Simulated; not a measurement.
# LiCrCl3: what a guessed cell relaxes into, part 3 of 3

The task: take a trial cell of LiCrCl3 to zero force and stress.

DFT PBE, scalar-relativistic, plane waves, PAW. Earlier steps stand in the parts before.

## Step 4: Relaxation on the finer mesh

The end of the coarse run is made exact in the group found at a tolerance of 0.06 Å and reduced to its primitive cell.

Input file input.yaml:

```yaml
crystal:
  lattice:
    - [4.8950688978, 0.0, 0.0]
    - [0.0, 4.8950688978, 0.0]
    - [0.0, 0.0, 4.8950688978]
  atoms:
    - { symbol: Li, position: [0.0, 0.0, 0.0] }
    - { symbol: Cr, position: [0.5, 0.5, 0.5], spin: 3.77 }
    - { symbol: Cl, position: [0.0, 0.5, 0.5] }
    - { symbol: Cl, position: [0.5, 0.0, 0.5] }
    - { symbol: Cl, position: [0.5, 0.5, 0.0] }
basis:
  ecutwfc: 420
kpoints:
  mp_grid: { grid: [8, 8, 8] }
hamiltonian:
  xc: pbe
scf:
  occupations: { method: gaussian, width: 0.1 }
output:
  forces: true
  stress: true
  eigenvalues: true
  populations: true
magnetization:
  spin_polarized: true
relax:
  adjacent_minimum: "off"
  f_tol: 0.01
  max_steps: 80
  cell: { stress_tol: 0.05 }
```

Launch:

```
$ dft run input.yaml --threads 1 --pin off --max-ram 2048MiB --backend cpu --events-out ev --progress --plain --runs-dir out
```

Standard output:

```text
Warning: RAYON_NUM_THREADS=1 ignored (pool sized by the plan → 1); use --threads N
Engine: dft, aarch64-unknown-linux-gnu
Pseudopotentials: kind: paw
Pseudopotential: Li, paw, valence charge 3, recommended cutoff 420 eV (normal), Li.paw
Pseudopotential: Cr, paw, valence charge 14, recommended cutoff 420 eV (normal), Cr.paw
Pseudopotential: Cl, paw, valence charge 7, recommended cutoff 420 eV (normal), Cl.paw
Functional definition: PBE
  parameter kappa = 0.804
  parameter beta = 0.06672455060314922
  exchange = pbe_x(kappa = kappa, mu = beta*pi^2/3)
  correlation = pbe_c(beta = beta)
Crystal: 5 atoms, lattice volume = 117.294 Å³
Basis set: ecut = 420 eV, 2301 PW (Γ), exchange–correlation on 72×72×72 points (8 copies of the dense FFT grid, shifted against one another)
Bands: 26, of which v1, the nominal top of the filled ones, is band 19 counted from 1 (18 counted from 0)
Symmetry: 48 space group operations
Space group: Pm-3m (ITA 221), of the structure as read, at distance tolerance 4.9e-5 Å
Magnetic group: BNS 221.92 (UNI 1594), of the structure as read, at distance tolerance 4.9e-5 Å
k-points: 35 of 512
Non-local potential: Li, projectors of the file, l = 0: 3, l = 1: 2, l = 2: 1
Non-local potential: Cr, projectors of the file, l = 0: 3, l = 1: 2, l = 2: 3, l = 3: 1
Non-local potential: Cl, projectors of the file, l = 0: 2, l = 1: 2, l = 2: 2
PAW form: soft (Blöchl's): semilocal exchange-correlation on the pseudo side does not see the compensation charge
PAW one-centre angular grid: Li, 110 points (default); XC on 64 Gauss nodes
PAW one-centre angular grid: Cr, 590 points (default); XC on 64 Gauss nodes
PAW one-centre angular grid: Cl, 110 points (default); XC on 64 Gauss nodes
Starting moments: Σ|m| = 3.77 μB on 1 of 5 sites
Initial wavefunctions: pseudopotential atomic-orbital guess
Functional: x = pbe(κ = 0.804, μ = 0.2195149727645171), c = pbe(β = 0.06672455060314922)
SCF iter   1: F=—  HF=-6828.024994 eV  |F-HF|=—  |Δ(HF+E_count)|=         —  Δρ=6.48e-2 (↑6.48e-2 ↓1.83e-2)  dr2=8.73e0  dr2_m=7.13e-1  M=4.000 μB ∫|m|=4.129 μB  β_m=0.30  ethr=3.10e-3  ⟨swp⟩=6.1  Hψ=7964  notcnv=0
Mixer restart at iter 1: flushing history
preconditioner: auto → Kerker (q_TF=auto, 2.261 Å⁻¹)  [metal: Δε(μ)=0.074 eV  Ē_g=9.025 eV  σ=0.100 eV  W_gap=0.38  n_scr=26 (ndim 8)  ℏωp=18.1 eV  f_vac=0.000  D(μ)=0.57/eV (n_scr^D=0)]
spin=Collinear: Kerker preconditioning applied to the charge; magnetization (m = ρ↑ − ρ↓) channel mixes plain (no charge-response kernel on spin).
SCF iter   2: F=—  HF=-6826.557021 eV  |F-HF|=—  |Δ(HF+E_count)|=    1.47e0  Δρ=2.71e-2 (↑2.71e-2 ↓7.63e-3)  dr2=1.73e0  dr2_m=1.93e-1  M=4.000 μB ∫|m|=4.118 μB  β_m=0.39  ethr=3.10e-3  ⟨swp⟩=2.8  Hψ=4232  notcnv=0  defer=112
SCF iter   3: F=—  HF=-6826.239868 eV  |F-HF|=—  |Δ(HF+E_count)|=   3.17e-1  Δρ=7.81e-3 (↑7.81e-3 ↓5.76e-3)  dr2=3.34e-1  dr2_m=1.98e-2  M=4.000 μB ∫|m|=4.121 μB  β_m=0.63  ethr=3.10e-3  ⟨swp⟩=2.3  Hψ=2718  notcnv=0  defer=137
SCF iter   4: F=—  HF=-6826.290843 eV  |F-HF|=—  |Δ(HF+E_count)|=   5.10e-2  Δρ=3.87e-3 (↑3.87e-3 ↓2.91e-3)  dr2=8.89e-2  dr2_m=4.60e-4  M=4.000 μB ∫|m|=4.130 μB  β_m=0.82  ethr=8.78e-4  ⟨swp⟩=2.8  Hψ=3538  notcnv=0  defer=146
SCF iter   5: F=—  HF=-6826.298845 eV  |F-HF|=—  |Δ(HF+E_count)|=         —  Δρ=2.02e-3 (↑2.02e-3 ↓9.77e-4)  dr2=1.62e-2  dr2_m=6.31e-4  M=4.000 μB ∫|m|=4.137 μB  β_m=0.82  ethr=2.34e-4  ⟨swp⟩=2.4  Hψ=3458  notcnv=0  defer=128
Mixer restart at iter 5: flushing history
SCF iter   6: F=—  HF=-6826.301426 eV  |F-HF|=—  |Δ(HF+E_count)|=   2.58e-3  Δρ=9.78e-4 (↑9.78e-4 ↓5.80e-4)  dr2=7.13e-3  dr2_m=1.52e-4  M=4.000 μB ∫|m|=4.133 μB  β_m=0.83  ethr=4.26e-5  ⟨swp⟩=2.0  Hψ=3497  notcnv=0  defer=128
SCF iter   7: F=—  HF=-6826.301107 eV  |F-HF|=—  |Δ(HF+E_count)|=   3.19e-4  Δρ=7.69e-4 (↑7.69e-4 ↓4.65e-4)  dr2=4.99e-3  dr2_m=6.00e-5  M=4.000 μB ∫|m|=4.135 μB  β_m=0.92  ethr=1.88e-5  ⟨swp⟩=2.0  Hψ=3225  notcnv=0  defer=128
SCF iter   8: F=—  HF=-6826.300684 eV  |F-HF|=—  |Δ(HF+E_count)|=   4.23e-4  Δρ=6.10e-4 (↑6.10e-4 ↓2.26e-4)  dr2=7.03e-4  dr2_m=4.75e-5  M=4.000 μB ∫|m|=4.133 μB  β_m=0.96  ethr=1.31e-5  ⟨swp⟩=2.0  Hψ=2899  notcnv=0  defer=128
SCF iter   9: F=—  HF=-6826.300743 eV  |F-HF|=—  |Δ(HF+E_count)|=   5.90e-5  Δρ=7.07e-5 (↑7.07e-5 ↓5.13e-5)  dr2=2.20e-5  dr2_m=1.91e-6  M=4.000 μB ∫|m|=4.133 μB  β_m=0.98  ethr=1.85e-6  ⟨swp⟩=2.3  Hψ=2990  notcnv=0  defer=128
SCF iter  10: F=—  HF=-6826.301260 eV  |F-HF|=—  |Δ(HF+E_count)|=   5.17e-4  Δρ=2.17e-5 (↑2.17e-5 ↓1.51e-5)  dr2=1.78e-6  dr2_m=7.94e-8  M=4.000 μB ∫|m|=4.133 μB  β_m=0.99  ethr=5.79e-8  ⟨swp⟩=2.0  Hψ=2847  notcnv=0  defer=128
SCF iter  11: F=—  HF=-6826.301263 eV  |F-HF|=—  |Δ(HF+E_count)|=   2.21e-6  Δρ=1.05e-5 (↑1.05e-5 ↓5.70e-6)  dr2=4.16e-7  dr2_m=1.34e-8  M=4.000 μB ∫|m|=4.133 μB  β_m=0.99  ethr=4.68e-9  ⟨swp⟩=2.3  Hψ=2910  notcnv=0  defer=128
SCF iter  12: F=-6826.301263 eV  HF=-6826.301263 eV  |F-HF|=4.54e-9  |Δ(HF+E_count)|=   2.85e-7  Δρ=1.70e-6 (↑1.37e-6 ↓1.70e-6)  dr2=1.05e-8  dr2_m=2.59e-10  M=4.000 μB ∫|m|=4.133 μB  ethr=2.63e-10  ⟨swp⟩=6.7  Hψ=7717  notcnv=0
SCF 1 converged in 12 iterations: F = -6826.301263 eV  dr2 = 1.05e-8
relax step   1: F+E_penalty+E_count = -6826.30126296 eV  Δ(F+E_penalty+E_count) = +0.000e0 eV  max|allowed force component| = 8.977e-29 eV/Å  Δτ_max = 0.0000 Å  P = +0.087 GPa  Ω = 117.294 Å³  (12 SCF iters, dr2 threshold 1.00e-7 eV, accepted)
Crystal: 5 atoms, lattice volume = 117.475 Å³
Initial density: handed on by an earlier stage of this run
Starting moments: Σ|m| = 3.77 μB on 1 of 5 sites; this step starts from the density that it was given
Initial wavefunctions: those handed on with the density
iter 1 solved again at ethr=1.54e-8 eV; its pass at ethr=3.10e-3 eV (dr2=5.85e-6 eV) is discarded
SCF iter   1: F=—  HF=-6826.301309 eV  |F-HF|=—  |Δ(HF+E_count)|=         —  Δρ=4.79e-5 (↑2.65e-5 ↓4.79e-5)  dr2=5.32e-6  dr2_m=8.50e-7  M=4.000 μB ∫|m|=4.134 μB  β_m=0.65  ethr=1.54e-8  ⟨swp⟩=2.0  Hψ=8956  notcnv=0
preconditioner: auto → none  [metal: Δε(μ)=0.079 eV  Ē_g=9.788 eV  σ=0.100 eV  W_gap=0.41  n_scr=18 (ndim 8)  ℏωp=18.1 eV  f_vac=0.153  D(μ)=0.79/eV (n_scr^D=0)]
SCF iter   2: F=—  HF=-6826.301317 eV  |F-HF|=—  |Δ(HF+E_count)|=   8.34e-6  Δρ=5.04e-5 (↑5.04e-5 ↓1.52e-5)  dr2=1.33e-6  dr2_m=9.90e-7  M=4.000 μB ∫|m|=4.134 μB  β_m=0.44  ethr=1.40e-8  ⟨swp⟩=2.1  Hψ=3007  notcnv=0
SCF iter   3: F=—  HF=-6826.301315 eV  |F-HF|=—  |Δ(HF+E_count)|=   1.47e-6  Δρ=1.58e-5 (↑1.20e-5 ↓1.58e-5)  dr2=1.99e-7  dr2_m=1.88e-7  M=4.000 μB ∫|m|=4.134 μB  β_m=0.53  ethr=3.50e-9  ⟨swp⟩=2.0  Hψ=2925  notcnv=0
SCF iter   4: F=—  HF=-6826.301317 eV  |F-HF|=—  |Δ(HF+E_count)|=   1.13e-6  Δρ=5.31e-6 (↑5.31e-6 ↓4.68e-6)  dr2=1.15e-8  dr2_m=2.40e-8  M=4.000 μB ∫|m|=4.134 μB  β_m=0.65  ethr=5.24e-10  ⟨swp⟩=2.1  Hψ=2916  notcnv=0
SCF iter   5: F=—  HF=-6826.301317 eV  |F-HF|=—  |Δ(HF+E_count)|=   1.63e-7  Δρ=1.08e-6 (↑1.08e-6 ↓9.34e-7)  dr2=2.25e-9  dr2_m=6.28e-10  M=4.000 μB ∫|m|=4.134 μB  β_m=0.67  ethr=3.01e-11  ⟨swp⟩=2.0  Hψ=2982  notcnv=0
SCF iter   6: F=-6826.301317 eV  HF=-6826.301317 eV  |F-HF|=5.64e-11  |Δ(HF+E_count)|=   1.01e-8  Δρ=3.58e-7 (↑3.58e-7 ↓2.33e-7)  dr2=1.95e-10  dr2_m=4.49e-11  M=4.000 μB ∫|m|=4.134 μB  ethr=5.91e-12  ⟨swp⟩=1.9  Hψ=5230  notcnv=0
SCF 2 converged in 6 iterations: F = -6826.301317 eV  dr2 = 1.95e-10
relax step   2: F+E_penalty+E_count = -6826.30131672 eV  Δ(F+E_penalty+E_count) = -5.376e-5 eV  max|allowed force component| = 7.511e-30 eV/Å  Δτ_max = 0.0000 Å  P = +0.029 GPa  Ω = 117.475 Å³  energy of the carried Pulay correction = -1.111e-5 eV  (6 SCF iters, dr2 threshold 1.88e-8 eV, accepted)
Initial wavefunctions: pseudopotential atomic-orbital guess (no wavefunctions were taken with the density)
iter 1 solved again at ethr=2.75e-7 eV; its pass at ethr=3.10e-3 eV (dr2=1.05e-4 eV) is discarded
SCF iter   1: F=—  HF=-6826.301333 eV  |F-HF|=—  |Δ(HF+E_count)|=         —  Δρ=9.59e-7 (↑5.50e-7 ↓9.59e-7)  dr2=3.45e-10  dr2_m=2.80e-10  M=4.000 μB ∫|m|=4.134 μB  β_m=0.65  ethr=2.75e-7  ⟨swp⟩=2.9  Hψ=12515  notcnv=0
eigensolver tolerance schedule: the retry pair's looser diagonalisation over-reported the residual by 303455.00 of it (diagonalisation noise at an unbounded share of the residual, at the tolerance the schedule requests for it); recorded, not acted on — ethr = c·dr2/N_el stays at c = 1.0e-1
preconditioner: auto → none  [metal: Δε(μ)=0.079 eV  Ē_g=9.789 eV  σ=0.100 eV  W_gap=0.41  n_scr=18 (ndim 8)  ℏωp=18.1 eV  f_vac=0.153  D(μ)=0.79/eV (n_scr^D=0)]
SCF iter   2: F=—  HF=-6826.301328 eV  |F-HF|=—  |Δ(HF+E_count)|=   5.14e-6  Δρ=3.49e-7 (↑3.41e-7 ↓3.49e-7)  dr2=2.07e-10  dr2_m=3.67e-11  M=4.000 μB ∫|m|=4.134 μB  β_m=0.56  ethr=1.00e-12  ⟨swp⟩=4.1  Hψ=4891  notcnv=0
SCF iter   3: F=—  HF=-6826.301328 eV  |F-HF|=—  |Δ(HF+E_count)|=  1.82e-12  Δρ=2.17e-7 (↑2.17e-7 ↓1.79e-7)  dr2=7.22e-11  dr2_m=1.33e-11  M=4.000 μB ∫|m|=4.134 μB  β_m=0.61  ethr=1.00e-12  ⟨swp⟩=2.2  Hψ=2857  notcnv=0
SCF iter   4: F=—  HF=-6826.301328 eV  |F-HF|=—  |Δ(HF+E_count)|=  4.18e-11  Δρ=9.53e-8 (↑9.53e-8 ↓3.26e-8)  dr2=7.14e-12  dr2_m=2.63e-12  M=4.000 μB ∫|m|=4.134 μB  β_m=0.56  ethr=1.00e-12  ⟨swp⟩=1.5  Hψ=2045  notcnv=0
SCF iter   5: F=-6826.301328 eV  HF=-6826.301328 eV  |F-HF|=1.82e-12  |Δ(HF+E_count)|=  1.82e-12  Δρ=2.74e-8 (↑1.75e-8 ↓2.74e-8)  dr2=3.34e-12  dr2_m=1.36e-13  M=4.000 μB ∫|m|=4.134 μB  ethr=1.00e-12  ⟨swp⟩=2.2  Hψ=5398  notcnv=0
SCF 3 converged in 5 iterations: F = -6826.301328 eV  dr2 = 3.34e-12
relax step   3: F+E_penalty+E_count = -6826.30132802 eV  Δ(F+E_penalty+E_count) = -1.129e-5 eV  max|allowed force component| = 8.184e-30 eV/Å  Δτ_max = 0.0000 Å  P = +0.029 GPa  Ω = 117.475 Å³  stress off target by 2.87e-2 GPa  SCF on the basis re-selected at this cell (its energy is not comparable with the rows above)  (5 SCF iters)
basis re-selected at this cell: Δ(F+E_penalty+E_count) = -1.129e-5 eV, ΔP = +0.000 GPa vs the last step (what re-selecting the basis moved, of the pressure what is left beyond the Pulay correction that the steps carried, after the strain that the cell walked since its last selection, with what the two solves' SCF thresholds leave and, on support functions, any second-order correction that the steps lacked; it is no measure of the basis error at this ecutwfc). This SCF's stress stands 2.87e-2 GPa from its target on what of the cell is left free (relax.cell.stress_tol is 5.00e-2 GPa) and its largest allowed force component is 8.18e-30 eV/Å (relax.f_tol is 1.00e-2 eV/Å): within both
SCF converged after 5 iterations
Magnetization: 4.0000 μB (21.0000 up, 17.0000 down)
Absolute magnetization: 4.1310 μB (∫|ρ↑−ρ↓|, with the PAW one-centre terms)
Spin contamination: 0.0279 ħ² per cell (⟨S²⟩ above its minimum at these occupations)
Per-site moments (μB) at R_I (Å): [(0.00439384163952538, 1.428533023353958), (3.428442812598776, 1.0101253879625043), (0.015137330711482329, 1.0101253879625043), (0.015137330711482967, 1.0101253879625043), (0.015137330711483378, 1.0101253879625043)]
Free energy (F): -6826.301328 eV
Harris-Foulkes:  -6826.301328 eV  (|F-HF|=1.82e-12)
Internal energy: -6826.297356 eV  (E = F + TS)
E sigma→0 (E₀):  -6826.299342 eV
Entropy (-TS):   -0.003972 eV (-0.794 meV/atom)
Fermi energy:    5.025304 eV
--- Per-component energies (eV) ---
  E_band       = -489.835111
  E_kinetic    = 845.908970
  E_local      = -3594.612048  (includes V_loc(G=0)·N_el)
  E_nonlocal   = 137.965250
  E_hartree    = 1462.909395
  E_xc         = -469.444849
  E_vxc        = -554.860594  (∫ρ·V_xc dr)
  E_paw        = -3199.194544  (= ΣΔE_a)
  E_vpaw       = -250.056230  (= ΣTr[D̂ρ^β])
  E_aug_tail   = 0.000656  (compensation charges beyond the density's cutoff)
  E_ewald      = -2009.830187
  E_smearing   = -0.003972  (= −TS)
  E_closure    = -0.000000  (closes the sum)
  Σ components = -6826.301328   (vs F -6826.301328, Δ=0.00e0)
--- Forces (eV/Å), atoms counted from 1 ---
  atom   1  Li    -0.00000000     0.00000000    -0.00000000
  atom   2  Cr    -0.00000000     0.00000000     0.00000000
  atom   3  Cl    -0.00000000     0.00000000    -0.00000000
  atom   4  Cl    -0.00000000    -0.00000000     0.00000000
  atom   5  Cl    -0.00000000     0.00000000     0.00000000
  max |Σ_I F_I| component: 1.17e-29 eV/Å
--- Stress (GPa, compression-positive) ---
        0.028678      -0.000000       0.000000
        0.000000       0.028678      -0.000000
        0.000000      -0.000000       0.028678
  P = ⅓ Tr σ = 0.0287 GPa (0.287 kbar)
--- Band table (eV; the first three rows and the last of 70) ---
  k-point 0 ↑: bands = ["-68.0422", "-44.1805", "-39.4373", "-39.4373", "-39.4373", "-11.7374", "-10.8433", "-10.8433", "-0.8464", "-0.8464", "-0.8464", "1.3527", "1.3527", "1.3527", "1.6511", "1.6511", "1.6511", "3.0889", "3.0889", "3.0889", "3.9473", "3.9473", "6.2772", "7.4653", "10.5485", "10.5485"]
  k-point 1 ↑: bands = ["-68.0422", "-44.1805", "-39.4374", "-39.4373", "-39.4373", "-11.7058", "-10.8639", "-10.8419", "-0.8952", "-0.8098", "-0.8098", "1.2476", "1.2476", "1.3193", "1.3749", "1.5940", "1.5940", "3.0909", "3.2473", "3.2473", "3.9477", "4.1737", "6.4534", "7.7234", "10.1263", "10.7546"]
  k-point 2 ↑: bands = ["-68.0422", "-44.1805", "-39.4377", "-39.4373", "-39.4373", "-11.6206", "-10.9224", "-10.8386", "-1.0074", "-0.7076", "-0.7076", "0.8699", "0.9500", "0.9500", "1.2408", "1.5609", "1.5609", "3.0957", "3.5561", "3.5561", "3.9485", "4.5326", "6.9025", "8.5008", "9.5093", "10.4822"]
  k-point 34 ↓: bands = ["-64.2865", "-44.1779", "-35.7398", "-35.7398", "-35.7398", "-10.9830", "-10.9830", "-10.9830", "-2.1665", "-0.4365", "-0.4365", "-0.4365", "0.1053", "0.1053", "2.2152", "2.2152", "2.2152", "7.0376", "7.5928", "7.5928", "7.5928", "8.9881", "8.9881", "10.4644", "10.4644", "10.4644"]
--- Relaxed structure (2 steps of the walk, 2 accepted, 1 SCFs on fresh bases) ---
  F+E_penalty+E_count = -6826.30132802 eV   max|allowed force component| = 8.184e-30 eV/Å   (the final SCF, on the basis selected at the relaxed cell)
  cell:  # Å, volume = 117.4746 Å³
    - [4.897577638606081, -1.5986723171183113e-35, 2.407412430484045e-35]
    - [-1.5986723171183113e-35, 4.897577638606081, 0.0]
    - [2.407412430484045e-35, 0.0, 4.897577638606081]
  atoms:
    - { symbol: Li, position: [1.9979520621736143e-37, 1.1526646512540084e-38, 5.12295400557337e-39] }
    - { symbol: Cr, position: [0.5, 0.5, 0.5] }
    - { symbol: Cl, position: [-5.122954005573583e-39, 0.5, 0.5] }
    - { symbol: Cl, position: [0.5, 5.122954005573249e-39, 0.5] }
    - { symbol: Cl, position: [0.5, 0.5, 5.122954005573249e-39] }
--- Löwdin populations: 5 sites ---
  site symbol       q [e]    m [muB]
     0     Li      2.2305     0.0157
     1     Cr     13.1534     3.8171
     2     Cl      7.4756     0.0282
     3     Cl      7.4756     0.0282
     4     Cl      7.4756     0.0282
  spilling = 0.004984 (of n_electrons = 38.000000)
```

Wall time 36 s (1 thread of Arm Neoverse V2, shared host); peak memory 0.5 GiB.

Relaxation path:

| step | E - E(step 1) (eV/cell) | largest force component (eV/Å) | pressure (GPa) | volume (Å³) |
| --- | --- | --- | --- | --- |
| 1 | 0.0000 | 0.0000 | 0.09 | 117.29 |
| 2 | -0.0001 | 0.0000 | 0.03 | 117.47 |
| 3 | -0.0001 | 0.0000 | 0.03 | 117.47 |

Step 1 is the start. Step 3 repeats the geometry before it on a plane-wave basis chosen anew for that cell, so its energy need not be comparable with the rows above.

|  | before | after | change |
| --- | --- | --- | --- |
| a (Å) | 4.895 | 4.898 | +0.1 % |
| b (Å) | 4.895 | 4.898 | +0.1 % |
| c (Å) | 4.895 | 4.898 | +0.1 % |
| volume (Å³/atom) | 23.46 | 23.49 | +0.2 % |
| shortest distance (Å) | 2.448 | 2.449 | +0.1 % |
| space group (0.01 Å) | Pm-3m | Pm-3m | same |

Forces and stress were held to the start's 48 operations: a distortion of lower symmetry was not tested.

Per atom:

| atom | moment in the atom's sphere (μB) | Löwdin electrons |
| --- | --- | --- |
| Li1 | 0.00 | 2.23 |
| Cr2 | 3.43 | 13.15 |
| Cl3 | 0.02 | 7.48 |
| Cl4 | 0.02 | 7.48 |
| Cl5 | 0.02 | 7.48 |

The Löwdin counts miss 0.19 of the 38 electrons, which the atomic orbitals do not span, so they are no charges.

## Step 5: What came out

This closing draws on all 3 parts. Changes of volume or cell count from the first structure of part 1.

```
                                                              quantity                                                                      value
                                symmetry at the end (tolerance 0.05 Å)                                                space group Pm-3m (No. 221)
                                                     conventional cell  a = 4.898 Å, b = 4.898 Å, c = 4.898 Å, α = 90.00°, β = 90.00°, γ = 90.00°
                                                                volume                                                              23.49 Å³/atom
energy over the elements (uncorrected; H, N, O, F and Cl as molecules)                                                              -1.11 eV/atom
                                                       gap on the mesh                                                               none (metal)
                                                          total moment                                                               4.00 μB/cell
```

**Reading.** The space group Pm-3m (No. 221) is kept, and the volume per atom grows by 9.4 % from the first guess. It lies below the elements, which doesn't yet make it stable: competing phases were not computed in this session. No finished test with a distortion of lower symmetry is shown, so the end may be a saddle point. Other magnetic orders were not searched.
